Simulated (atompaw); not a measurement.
**Pseudopotential generation for mercury: PAW (atompaw), PBE**

Task: generate the file, and judge it by its logarithmic derivatives, its ghosts and its cutoff.

Method: atompaw 4.2.0.5, PBE, scalar-relativistic.

## 1. The atom and the settings

The settings as typed:

```
element                 : mercury (Hg, Z = 80)
type                    : PAW
frozen core             : [Kr] 4d10 4f14
valence charge          : 20
reference configuration : 5s2 5p6 5d10 6s1 6p1
partial waves           : 5s (bound): rc 1.35 bohr; 6s (bound): rc 1.55 bohr; 5p (bound): rc 1.25 bohr; 6p (bound): rc 1.55 bohr; 5d (bound): rc 1.55 bohr; 5d channel at -0.4 Ry: rc 1.55 bohr; 5f channel at 0.25 Ry: rc 1.35 bohr; 5f channel at 0.65 Ry: rc 1.35 bohr
local potential         : troulliermartins scheme with l = 4 at -0.5 Ry, radius 1.25 bohr
core correction         : smooth core density matched at 0.90 bohr
augmentation charge     : besselshape compensation charge, radius 1.25 bohr; PAW radius 1.55 bohr; waves and projectors: custom rrkj gramschmidtortho
```

## 2. Generating the potential

Contents of Hg.input:

```
Hg 80
GGA-PBE scalarrelativistic loggrid 2001 logderivrange -11 5 401
6 6 5 4 0 0
6 0 1
6 1 1
0 0 0
c
c
c
c
v
v
c
c
c
v
v
c
c
v
c
3
1.55 1.25 1.25 0.90
n
n
y
-0.4
n
y
0.25
y
0.65
n
custom rrkj gramschmidtortho besselshape
4 -0.5 troulliermartins
1.35
1.55
1.25
1.55
1.55
1.55
1.35
1.35
PWSCFOUT
UPFDX 0.0125d0 UPFXMIN -7.d0 UPFZMESH 80.d0
END
```

Command:

```console
$ atompaw < Hg.input > Hg.log
```

What the program wrote to the file Hg (summary file):

```text
 Completed calculations for Hg (AE)

 Exchange-correlation type: GGA, Perdew-Burke-Ernzerhof

 Radial integration grid is logarithmic 
 r0 =   8.5902065E-05 h =   6.8721652E-03   n =      2001 rmax =   8.0000000E+01

 Scalar relativistic calculation

 AEatom converged in  34 iterations
   nz     =  80.00
   delta  =       1.796950096112E-15

 All Electron Orbital energies:         
  n  l      occupancy      energy
  1  0      2.0000000E+00 -6.1143861E+03
  2  0      2.0000000E+00 -1.0837786E+03
  3  0      2.0000000E+00 -2.5730860E+02
  4  0      2.0000000E+00 -5.6703850E+01
  5  0      2.0000000E+00 -8.8524646E+00
  6  0      1.0000000E+00 -6.1677660E-01
  2  1      6.0000000E+00 -9.3440565E+02
  3  1      6.0000000E+00 -2.1416192E+02
  4  1      6.0000000E+00 -4.2561599E+01
  5  1      6.0000000E+00 -5.0562479E+00
  6  1      1.0000000E+00 -1.5272175E-01
  3  2      1.0000000E+01 -1.6882210E+02
  4  2      1.0000000E+01 -2.5796644E+01
  5  2      1.0000000E+01 -8.8440087E-01
  4  3      1.4000000E+01 -7.2120886E+00

 Total energy
   Total                    :   -39244.97990093325643

 ---
 Completed calculations for Hg (SC)

 Exchange-correlation type: GGA, Perdew-Burke-Ernzerhof

 Radial integration grid is logarithmic 
 r0 =   8.5902065E-05 h =   6.8721652E-03   n =      2001 rmax =   8.0000000E+01

 Scalar relativistic calculation

 SCatom converged in   3 iterations
   nz     =  80.00
   delta  =       3.132120894926E-17

 Valence Electron Orbital energies:         
  n  l      occupancy      energy
   5  0      2.0000000E+00 -8.8524646E+00
   6  0      1.0000000E+00 -6.1677660E-01
   5  1      6.0000000E+00 -5.0562479E+00
   6  1      1.0000000E+00 -1.5272175E-01
   5  2      1.0000000E+01 -8.8440087E-01

 Total energy
   Total                    :   -39244.97990089673840
   Valence                  :    -1010.85805520425743

 PAW parameters: 
       lmax =            3
         rc =    1.5592765440662986     
        irc =         1428
   rc_shape =    1.2514452995785732     
    rc_vloc =    1.2514452995785732     
    rc_core =   0.90599742799684668     
   Vloc: Norm-conserving Troullier-Martins with l= 4;e=  -5.0000E-01
   Projector type: RRKJ pseudization + Gram-Schmidt ortho.
   Bessel compensation charge shape zeroed at   1.2514E+00

 Number of basis functions     8
 No.   n  nodes  l      Energy         Cp coeff         Occ
  1    5    4    0   -0.8852465E+01  0.1000000E+01  0.2000000E+01
  2    6    5    0   -0.6167766E+00 -0.4834827E-02  0.1000000E+01
  3    5    3    1   -0.5056248E+01  0.1000000E+01  0.6000000E+01
  4    6    4    1   -0.1527218E+00 -0.5203063E-01  0.1000000E+01
  5    5    2    2   -0.8844009E+00  0.1000000E+01  0.1000000E+02
  6  999    3    2   -0.4000000E+00  0.7408064E-03  0.0000000E+00
  7  999    1    3    0.2500000E+00  0.1000000E+01  0.0000000E+00
  8  999    2    3    0.6500000E+00  0.3696768E-03  0.0000000E+00

 Eigenvalues of overlap operator (in the basis of projectors):
    1        3.13845592E-02
    2        1.26819919E-01
    3        1.77508706E-01
    4        4.49034677E+00
    5        7.66489951E+00
    6        1.29542385E+01
    7        3.62965704E+01
    8        5.42214336E+02

 Orbital leakage outside PAW augmentation regions
   orb  is_core?  %out_of_sphere
   1 0    T           0.00
   2 0    T           0.00
   3 0    T           0.00
   4 0    T           0.00
   5 0    F           2.62
   6 0    F          90.60
   2 1    T          -0.00
   3 1    T           0.00
   4 1    T           0.00
   5 1    F           8.22
   6 1    F          97.74
   3 2    T           0.00
   4 2    T           0.00
   5 2    F          37.32
   4 3    T           0.11

 Summary of PAW energies
   Total valence energy     :  -1010.85816578551749
   Smooth energy            :    238.57001849880248
   One center               :  -1249.42818428431997
   Smooth kinetic           :    123.39148700185895
   Vloc energy              :    -33.87566517463462
   Smooth exch-corr         :    -66.06546207389970
   One-center xc            :   -674.36946733148602
```

Run time: 18 s. Hardware: 1 thread of Intel Xeon Platinum 8259CL at 2.50GHz, shared host.

Partial waves on a coarse radial grid (AE all-electron, PS pseudo):

| r (bohr) | 5d AE | 5d PS | 6p AE | 6p PS |
| --- | --- | --- | --- | --- |
| 0.060 | 0.1968 | 0.0006 | -0.0280 | 0.0077 |
| 0.119 | 0.2835 | 0.0047 | 0.0838 | 0.0297 |
| 0.179 | 0.0528 | 0.0158 | 0.0445 | 0.0650 |
| 0.238 | -0.2298 | 0.0360 | -0.0539 | 0.1094 |
| 0.298 | -0.4060 | 0.0681 | -0.1180 | 0.1608 |
| 0.358 | -0.4377 | 0.1126 | -0.1222 | 0.2144 |
| 0.417 | -0.3585 | 0.1686 | -0.0820 | 0.2652 |
| 0.477 | -0.2101 | 0.2366 | -0.0184 | 0.3108 |
| 0.537 | -0.0311 | 0.3140 | 0.0495 | 0.3470 |
| 0.596 | 0.1490 | 0.3962 | 0.1092 | 0.3711 |
| 0.656 | 0.3204 | 0.4829 | 0.1564 | 0.3824 |
| 0.715 | 0.4690 | 0.5675 | 0.1876 | 0.3802 |
| 0.775 | 0.5962 | 0.6494 | 0.2040 | 0.3649 |
| 0.835 | 0.6986 | 0.7238 | 0.2065 | 0.3380 |
| 0.894 | 0.7763 | 0.7870 | 0.1975 | 0.3023 |
| 0.954 | 0.8342 | 0.8390 | 0.1789 | 0.2590 |
| 1.013 | 0.8730 | 0.8771 | 0.1535 | 0.2122 |
| 1.073 | 0.8968 | 0.9023 | 0.1223 | 0.1626 |
| 1.133 | 0.9074 | 0.9144 | 0.0875 | 0.1130 |
| 1.192 | 0.9074 | 0.9149 | 0.0510 | 0.0657 |
| 1.252 | 0.8989 | 0.9057 | 0.0128 | 0.0200 |
| 1.312 | 0.8838 | 0.8888 | -0.0257 | -0.0228 |
| 1.371 | 0.8639 | 0.8668 | -0.0631 | -0.0624 |
| 1.431 | 0.8398 | 0.8410 | -0.1003 | -0.1003 |
| 1.490 | 0.8134 | 0.8136 | -0.1356 | -0.1356 |
| 1.550 | 0.7847 | 0.7847 | -0.1699 | -0.1699 |

## 3. Does it scatter like the atom?

Taken from the files of the generation run. The phase is arctan(r·u′/u) with u = r·R, unwrapped, with energies in Ry. A pole is an energy at which the radial function vanishes at the test radius. The pseudo phase is shifted by a multiple of π to meet the all-electron one at the reference energy. Levels narrower than the energy grid can be missing from the poles. The last column is the largest difference on the grid between −1 and +1 Ry.

| channel | radius (bohr) | reference (Ry) | poles AE | poles PS | window around the reference with phases within 0.05 rad (Ry) | largest difference near zero (rad) |
| --- | --- | --- | --- | --- | --- | --- |
| s | 1.56 | -0.62 | -8.14 | -8.14 | the whole range | 0.001 |
| p | 1.56 | -0.15 | -3.58 | -3.58 | the whole range | 0.000 |
| d | 1.56 | -0.88 | 2.50 | 2.49 | the whole range | 0.000 |
| f | 1.56 | 0.25 | -7.17 | -2.38 | above -2.3 | 0.000 |

Phases (rad) along the scan:

| E (Ry) | s AE | s PS | p AE | p PS |
| --- | --- | --- | --- | --- |
| -11.00 | 1.210 | 1.211 | 1.316 | 1.316 |
| -10.52 | 1.133 | 1.134 | 1.303 | 1.303 |
| -10.04 | 0.957 | 0.958 | 1.288 | 1.288 |
| -9.56 | 0.289 | 0.291 | 1.269 | 1.269 |
| -9.08 | -1.075 | -1.075 | 1.246 | 1.246 |
| -8.60 | -1.449 | -1.449 | 1.215 | 1.215 |
| -8.12 | -1.574 | -1.574 | 1.173 | 1.173 |
| -7.64 | -1.637 | -1.637 | 1.111 | 1.111 |
| -7.16 | -1.677 | -1.677 | 1.010 | 1.010 |
| -6.68 | -1.706 | -1.706 | 0.816 | 0.816 |
| -6.20 | -1.729 | -1.729 | 0.365 | 0.365 |
| -5.72 | -1.749 | -1.749 | -0.504 | -0.504 |
| -5.24 | -1.768 | -1.768 | -1.098 | -1.098 |
| -4.76 | -1.786 | -1.786 | -1.348 | -1.348 |
| -4.28 | -1.804 | -1.804 | -1.472 | -1.472 |
| -3.80 | -1.823 | -1.823 | -1.546 | -1.546 |
| -3.32 | -1.843 | -1.843 | -1.597 | -1.597 |
| -2.84 | -1.865 | -1.865 | -1.634 | -1.634 |
| -2.36 | -1.889 | -1.889 | -1.665 | -1.665 |
| -1.88 | -1.917 | -1.917 | -1.691 | -1.691 |
| -1.40 | -1.950 | -1.950 | -1.714 | -1.714 |
| -0.92 | -1.989 | -1.989 | -1.736 | -1.736 |
| -0.44 | -2.036 | -2.036 | -1.758 | -1.758 |
| 0.04 | -2.095 | -2.095 | -1.780 | -1.780 |
| 0.52 | -2.171 | -2.171 | -1.802 | -1.802 |
| 1.00 | -2.272 | -2.271 | -1.827 | -1.827 |
| 1.48 | -2.409 | -2.407 | -1.853 | -1.853 |
| 1.96 | -2.599 | -2.595 | -1.884 | -1.884 |
| 2.44 | -2.856 | -2.849 | -1.919 | -1.919 |
| 2.92 | -3.173 | -3.162 | -1.960 | -1.962 |
| 3.40 | -3.500 | -3.486 | -2.011 | -2.013 |
| 3.88 | -3.778 | -3.763 | -2.076 | -2.079 |
| 4.36 | -3.987 | -3.973 | -2.159 | -2.167 |
| 4.84 | -4.138 | -4.125 | -2.272 | -2.286 |

## 4. Plane-wave convergence, by spherical Bessel functions

A separate test, outside the generator: the pseudo-atom's Hamiltonian at the reference potential is diagonalised in spherical Bessel functions j_l(qr) that vanish at 20 bohr, with q² up to the cutoff.

All-electron valence levels (Ry): 5s -8.8525, 6s -0.6168, 5p -5.0562, 6p -0.1527, 5d -0.8844. The lowest levels of each channel (Ry) by cutoff; the last column sums, over occupied levels, occupation times the distance from the level at 400 Ry. A positive value at high cutoff is not a bound level.

| cutoff (Ry) | s #1 | s #2 | s #3 | p #1 | p #2 | d #1 | f #1 | Σ f·Δε (mRy) |
| --- | --- | --- | --- | --- | --- | --- | --- | --- |
| 8 | -8.0839 | -0.4177 | -0.0191 | -3.6380 | -0.0742 | -0.0300 | 0.0920 | 18870.2 |
| 15 | -8.6585 | -0.5957 | -0.0336 | -4.7315 | -0.1119 | -0.3616 | 0.0920 | 7628.2 |
| 25 | -8.8373 | -0.6834 | -0.0396 | -4.9840 | -0.1319 | -0.7685 | 0.0920 | 1712.2 |
| 40 | -12.2126 | -8.8473 | -0.6157 | -5.0464 | -0.1482 | -0.8824 | 0.0920 | 96.7 |
| 50 | -20.2342 | -8.8518 | -0.6165 | -5.0549 | -0.1522 | -0.8840 | 0.0920 | 16.8 |
| 60 | -25.2421 | -8.8523 | -0.6166 | -5.0559 | -0.1526 | -0.8841 | 0.0920 | 7.7 |
| 70 | -29.0108 | -8.8524 | -0.6167 | -5.0560 | -0.1526 | -0.8843 | -1.1169 | 4.5 |
| 100 | -32.3726 | -8.8525 | -0.6168 | -5.0563 | -0.1527 | -0.8844 | -2.2865 | 1.3 |
| 110 | -32.4556 | -8.8525 | -0.6168 | -5.0563 | -0.1527 | -0.8844 | -2.3406 | 0.9 |
| 140 | -32.4696 | -8.8525 | -0.6168 | -5.0563 | -0.1527 | -0.8845 | -2.3733 | 0.6 |
| 400 | -32.4795 | -8.8525 | -0.6168 | -5.0564 | -0.1527 | -0.8845 | -2.3749 | 0.0 |

The sum stays within 10 mRy from 60 Ry and within 1 mRy from 110 Ry. The sum leaves out empty levels, which can need more. Ghost test: ghost states, bound below the all-electron valence or empty levels of the same l: s at -441.9 eV, f at -32.3 eV.

## 5. What came out

| quantity | value |
| --- | --- |
| cutoffs for 10 and 1 mRy, occupied levels | 60 Ry and 110 Ry |
| bound ghosts | s at -441.91 eV, f at -32.31 eV |
| largest phase difference near zero energy, channels read | 0.001 rad |
| lowest eigenvalue of the overlap (Bessel basis) | 0.040 (s) |
| share of valence orbitals outside the PAW sphere | 5s 3 %, 6s 91 %, 5p 8 %, 6p 98 %, 5d 37 % |
| UPF file | written |

What this shows: It has a bound ghost (s, f), a state that the atom doesn't have, and that rules the file out. It counts as of middling hardness, with 60 Ry needed at the looser tolerance. Near zero energy the phases of the channels with partial waves agree within 0.001 rad. All of this concerns the isolated atom, not yet a solid.
